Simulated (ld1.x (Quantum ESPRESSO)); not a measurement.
# An RRKJ potential for Eu, from input to tests

Task: generate the file, and judge it by its errors in other configurations, its logarithmic derivatives, its ghosts and its cutoff.

Program: ld1.x (Quantum ESPRESSO) 7.5. Reference atom: PBE, scalar-relativistic, spherical and spin-unpolarised. All values are calculated.

### 1 The atom and the settings

Typed settings, in words:

| Item | Value |
| --- | --- |
| element | europium (Eu, Z = 63) |
| type | norm-conserving RRKJ (Kleinman–Bylander form) |
| frozen core | [Kr] 4d10 |
| valence charge | 17 |
| reference configuration | 4f7 5s2 5p6 5d0 6s2 6p0 |
| partial waves | 5p (bound): rc 2.50 bohr; 5d (bound, empty): rc 3.95 bohr; 4f (bound): rc 1.30 bohr; 5s (bound): rc 1.85 bohr |
| occupied shells without a wave | 6s |
| local potential | the s channel |
| core correction | not asked for |

The outer shells as boxes (Hund's rule for the drawing; the calculation is spin-unpolarised):

```
[Kr] core
4d [↑↓][↑↓][↑↓][↑↓][↑↓]
4f [↑ ][↑ ][↑ ][↑ ][↑ ][↑ ][↑ ]
5s [↑↓]
5p [↑↓][↑↓][↑↓]
5d [  ][  ][  ][  ][  ]
6s [↑↓]
6p [  ][  ][  ]
```

### 2 Generating the potential

Input file Eu.in:

```
 &input
   title='Eu', zed=63., rel=1, dft='PBE', iswitch=3,
   config='[Xe] 4f7 5d0 6s2 6p0',
   nld=4, rlderiv=4.30, eminld=-5.0, emaxld=5.0, deld=0.02
 /
 &inputp
   pseudotype=2, tm=.false., lloc=0,
   nlcc=.false.,
   file_pseudopw='Eu.UPF', file_wfcaegen='ae.wfc', file_wfcncgen='nc.wfc', file_beta='beta', file_chi='chi'
 /
4
5P  2  1   6.00   0.00  2.50  2.50  0.0
5D  3  2   0.00   0.00  3.95  3.95  0.0
4F  4  3   7.00   0.00  1.30  1.30  0.0
5S  1  0   2.00   0.00  1.85  1.85  0.0
 &test
   configts(1)='4f7 5s2 5p6 5d0 6s2 6p0'
 /
```

On the command line:

```console
$ ld1.x < Eu.in > Eu.out
```

The output, Eu.out (without the banner and most projector matrices):

```text
     Program LD1 v.7.5
     --------------------------- All-electron run ----------------------------

     Eu
     scalar relativistic calculation

     atomic number is 63.00
     dft =PBE   lsd =0 sic =0 latt =0  beta=0.20 tr2=1.0E-14
     Exchange-correlation= PBE
                           (   1   4   3   4   0   0   0)
     mesh =1261 r(mesh) = 100.16965 a.u. xmin = -7.00 dx = 0.01250
     1 Ry =  13.60569312 eV, c = 137.03599908

     n l     nl                  e(Ry)          e(Ha)          e(eV)
     1 0     1S 1( 2.00)     -3555.2366     -1777.6183    -48371.4578
     2 0     2S 1( 2.00)      -583.8115      -291.9057     -7943.1601
     2 1     2P 1( 6.00)      -520.1192      -260.0596     -7076.5819
     3 0     3S 1( 2.00)      -128.4701       -64.2351     -1747.9252
     3 1     3P 1( 6.00)      -108.6520       -54.3260     -1478.2859
     4 0     4S 1( 2.00)       -25.5039       -12.7520      -346.9986
     4 1     4P 1( 6.00)       -18.9862        -9.4931      -258.3200
     3 2     3D 1(10.00)       -82.1721       -41.0860     -1118.0082
     5 0     5S 1( 2.00)        -3.2828        -1.6414       -44.6643
     5 1     5P 1( 6.00)        -1.7473        -0.8736       -23.7732
     4 2     4D 1(10.00)        -9.9095        -4.9548      -134.8257
     4 3     4F 1( 7.00)        -0.1997        -0.0998        -2.7164
     5 2     5D 1( 0.00)        -0.1144        -0.0572        -1.5568
     6 0     6S 1( 2.00)        -0.2663        -0.1331        -3.6227
     6 1     6P 1( 0.00)        -0.0879        -0.0440        -1.1962

     final scf error:  7.6E-16 reached in  30 iterations

     Etot =  -21688.134433 Ry,  -10844.067217 Ha, -295082.101508 eV

     Ekin =   23237.148930 Ry,   11618.574465 Ha,  316157.517392 eV
     Encl =  -52865.583343 Ry,  -26432.791672 Ha, -719272.903739 eV
     Eh   =    8424.299131 Ry,    4212.149565 Ha,  114618.428746 eV
     Exc  =    -483.999150 Ry,    -241.999575 Ha,   -6585.143907 eV

     normalization and overlap integrals

     s(1S/1S) =  1.000000  <r> =   0.0223  <r2> =    0.0007  r(max) =   0.0142
     s(2S/2S) =  1.000000  <r> =   0.0951  <r2> =    0.0107  r(max) =   0.0806
     s(2P/2P) =  1.000000  <r> =   0.0839  <r2> =    0.0086  r(max) =   0.0652
     s(3S/3S) =  1.000000  <r> =   0.2495  <r2> =    0.0711  r(max) =   0.2275
     s(3P/3P) =  1.000000  <r> =   0.2480  <r2> =    0.0713  r(max) =   0.2247
     s(4S/4S) =  1.000000  <r> =   0.5660  <r2> =    0.3615  r(max) =   0.5256
     s(4P/4P) =  1.000000  <r> =   0.5994  <r2> =    0.4086  r(max) =   0.5526
     s(3D/3D) =  1.000000  <r> =   0.2259  <r2> =    0.0600  r(max) =   0.1839
     s(5S/5S) =  1.000000  <r> =   1.3808  <r2> =    2.1470  r(max) =   1.2298
     s(5P/5P) =  1.000000  <r> =   1.6302  <r2> =    3.0277  r(max) =   1.4111
     s(4D/4D) =  1.000000  <r> =   0.6541  <r2> =    0.4967  r(max) =   0.5737
     s(4F/4F) =  1.000000  <r> =   0.9778  <r2> =    1.3493  r(max) =   0.5956
     s(5D/5D) =  1.000000  <r> =   3.3753  <r2> =   14.4915  r(max) =   2.1584
     s(6S/6S) =  1.000000  <r> =   4.2666  <r2> =   20.7166  r(max) =   3.6034
     s(6P/6P) =  1.000000  <r> =   6.0331  <r2> =   41.9713  r(max) =   4.9252

     ------------------------ End of All-electron run ------------------------

     --------------------- Generating NC pseudopotential ---------------------

      Generating local pot.: lloc=0, matching radius rcloc =   1.8500

      Wfc   5P  rcut= 2.477  Estimated cut-off energy=       29.93 Ry
      This function has    0 nodes for 0 < r <    2.477

      Wfc   5D  rcut= 3.982  Estimated cut-off energy=       14.72 Ry
      This function has    0 nodes for 0 < r <    3.982

      Wfc   4F  rcut= 1.293  Estimated cut-off energy=      177.29 Ry
      This function has    0 nodes for 0 < r <    1.293

     ------------------- End of pseudopotential generation -------------------

     [... the all-electron block is printed once more ...]


     Computing logarithmic derivative in   4.31948
     Message from routine compute phi:
     negative determinant

      ld=  -0.668020 f2ae -1.466958 faenor  0.611082
     Message from routine compute phi:
     negative determinant

      ld=  -0.160939 f2ae  0.083377 faenor  0.561486
     Computing logarithmic derivative in   4.31948
     Computing the partial wave expansion
       no projector for channel:   0
     R is outside the sphere for l=    1 j= 0.00
     R is outside the sphere for l=    2 j= 0.00
     R is outside the sphere for l=    3 j= 0.00

     ---------------------- Testing the pseudopotential ----------------------

     Eu
     scalar relativistic calculation

     atomic number is 63.00   valence charge is 17.00
     dft =PBE   lsd =0 sic =0 latt =0  beta=0.20 tr2=1.0E-14
     mesh =1261 r(mesh) = 100.16965 xmin = -7.00 dx = 0.01250

     n l     nl             e AE (Ry)        e PS (Ry)    De AE-PS (Ry)
     4 3     4F   1( 7.00)       -0.19965       -0.19965        0.00000
     1 0     5S   1( 2.00)       -3.28277       -3.28277        0.00000
     2 1     5P   1( 6.00)       -1.74730       -1.74730       -0.00000
     3 2     5D   1( 0.00)       -0.11443       -0.11443        0.00000
     2 0     6S   1( 2.00)       -0.26626       -0.28326        0.01700  !
     3 1     6P   1( 0.00)       -0.08792       -0.08919        0.00128

     eps = 2.9E-15  iter =  9

     Etot =  -21688.134433 Ry,  -10844.067217 Ha, -295082.101508 eV
     Etotps =  -187.354749 Ry,     -93.677375 Ha,   -2549.091223 eV

     Ekin =     177.696152 Ry,      88.848076 Ha,    2417.679316 eV
     Encl =    -382.160667 Ry,    -191.080333 Ha,   -5199.560757 eV
     Ehrt =     174.606623 Ry,      87.303311 Ha,    2375.644129 eV
     Ecxc =     -20.864003 Ry,     -10.432001 Ha,    -283.869221 eV
     Epseu=    -136.632855 Ry,     -68.316427 Ha,   -1858.984690 eV

     ---------------------- End of pseudopotential test ----------------------
```

Wall time 2.3 s (1 thread, shared host). This counts the later configuration tests of the new file too.

All-electron and pseudo partial waves u(r) = r·R(r), from the program's wave files:

```csv
r (bohr),5p AE,5p PS
0.198,0.2908,0.0436
0.395,-0.3811,0.1639
0.593,-0.3123,0.3359
0.790,0.1870,0.5223
0.988,0.6076,0.6885
1.185,0.8343,0.8045
1.383,0.9039,0.8566
1.580,0.8737,0.8444
1.778,0.7904,0.7807
1.975,0.6864,0.6861
2.173,0.5795,0.5804
2.370,0.4804,0.4805
2.568,0.3925,0.3925
2.765,0.3179,0.3179
2.963,0.2554,0.2554
3.160,0.2043,0.2043
3.358,0.1627,0.1627
3.555,0.1292,0.1292
3.753,0.1023,0.1023
3.950,0.0809,0.0809
4.148,0.0638,0.0638
4.345,0.0502,0.0502
4.542,0.0395,0.0395
4.740,0.0309,0.0309
4.938,0.0242,0.0242
5.135,0.0189,0.0189
```

[end of part 1 of 2]
